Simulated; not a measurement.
# k/2H: the band gap up the ladder of functionals

An exercise on one series of results from a longer session: the logs are not shown, and one member is left open.

Code: an electronic-structure code. PAW datasets, plane waves. These are computed values for a spin-unpolarised cell that may be hypothetical; none is a measurement.

## The system as given

The cell was relaxed beforehand with r2SCAN+rVV10.

The symmetry is Pmm2 (No. 25, orthorhombic); a = 3.301 Å, b = 13.134 Å, c = 5.719 Å in the conventional setting, 20.67 Å³ an atom. Around W lie 6 Se at 2.53 Å; around W lie 6 Se at 2.52–2.53 Å; around Se lie 3 W at 2.53 Å; around Se lie 2 W at 2.53 Å and 1 Mo at 2.53 Å.

The structure in full:

```
CELL_PARAMETERS angstrom
3.30130 0.00000 0.00000
0.00000 13.13412 0.00000
0.00000 0.00000 5.71932
ATOMIC_POSITIONS crystal
W 0.00000 0.50000 0.83334
W 0.50000 0.00000 0.66548
Se 0.50000 0.62676 0.66663
Se 0.00000 0.12635 0.83322
Se 0.50000 0.37324 0.66663
Se 0.00000 0.87365 0.83322
W 0.50000 0.50000 0.33333
Mo 0.00000 0.00000 0.16777
Se 0.00000 0.62676 0.16665
Se 0.50000 0.12664 0.33354
Se 0.00000 0.37324 0.16665
Se 0.50000 0.87336 0.33354
```

The first run:

input.yaml reads:

```yaml
crystal:
  lattice:
    - [3.301298032, 0.0, 0.0]
    - [0.0, 13.1341210649, 0.0]
    - [0.0, 0.0, 5.719320418]
  atoms:
    - { symbol: W, position: [0.0, 0.5, 0.8333401129] }
    - { symbol: W, position: [0.5, 0.0, 0.6654795968] }
    - { symbol: Se, position: [0.5, 0.6267633246, 0.6666323801] }
    - { symbol: Se, position: [0.0, 0.1263475928, 0.8332205008] }
    - { symbol: Se, position: [0.5, 0.3732366754, 0.6666323801] }
    - { symbol: Se, position: [0.0, 0.8736524072, 0.8332205008] }
    - { symbol: W, position: [0.5, 0.5, 0.3333271769] }
    - { symbol: Mo, position: [0.0, 0.0, 0.1677672421] }
    - { symbol: Se, position: [0.0, 0.6267568606, 0.166652765] }
    - { symbol: Se, position: [0.5, 0.1266352649, 0.3335372748] }
    - { symbol: Se, position: [0.0, 0.3732431394, 0.166652765] }
    - { symbol: Se, position: [0.5, 0.8733647351, 0.3335372748] }
kpoints:
  mp_grid: { grid: [8, 2, 4] }
  band_path:
    path:
      - [[0.0, 0.0, 0.0], [0.5, 0.0, 0.0], [0.5, 0.5, 0.0], [0.0, 0.5, 0.0], [0.0, 0.0, 0.0], [0.0, 0.0, 0.5], [0.5, 0.0, 0.5], [0.5, 0.5, 0.5], [0.0, 0.5, 0.5], [0.0, 0.0, 0.5]]
      - [[0.5, 0.0, 0.0], [0.5, 0.0, 0.5]]
      - [[0.0, 0.5, 0.0], [0.0, 0.5, 0.5]]
      - [[0.5, 0.5, 0.0], [0.5, 0.5, 0.5]]
    npoints: 10
hamiltonian:
  xc: pbe
scf:
  occupations: { method: fermi_dirac, width: 0.02 }
  n_extra_bands: 7
output:
  forces: true
  stress: true
  eigenvalues: true
  write_density: true
  write_potential: true
  elf: true
  volumetric_format: npy
```

Among the steps run: PBE band path; r2SCAN; HSE06 at the same geometry; Single point with PBE+SOC; PBE0 at the same geometry.

One of the session's tables, all rows but one given; the rest of the session is left out.

```
  level  gap (eV)
    PBE      0.95
 r2SCAN         ?
  HSE06      1.44
PBE+SOC      0.88
   PBE0      2.08
```

**Question.** Estimate the row for r2SCAN.

As computed: gap (eV): 1.07. In the column «gap (eV)» it lies between PBE (0.95) and HSE06 (1.44).

Meshes: PBE 8×2×4, r2SCAN 8×2×4, HSE06 4×2×4, PBE+SOC 8×2×4, PBE0 4×2×4

The gap runs from 0.88 eV (PBE+SOC) to 2.08 eV (PBE0). Against HSE06, PBE is short by 0.49 eV, at 66 % of it, and r2SCAN 74 %. PBE0 lies 0.64 eV above HSE06, which differs from it by screening the long-range exchange.

To keep in mind: Warnings in the runs' records: stress exchange threshold loose, stress scf threshold loose.

Timing: 5 timed runs behind this (inputs of 12 atoms) needed 12 s to 3.1 min of wall time each (median 21 s), on one NVIDIA H100 GPU, with 2 threads of AMD EPYC 7R13 (Zen 3). Of these: r2SCAN single point, 16 s; PBE band structure, 21 s; PBE0 single point, 2.5 min; HSE06 single point, 3.1 min. Each time covers all that its run computed. The hosts were shared, so the times are rough. The program was a development build.
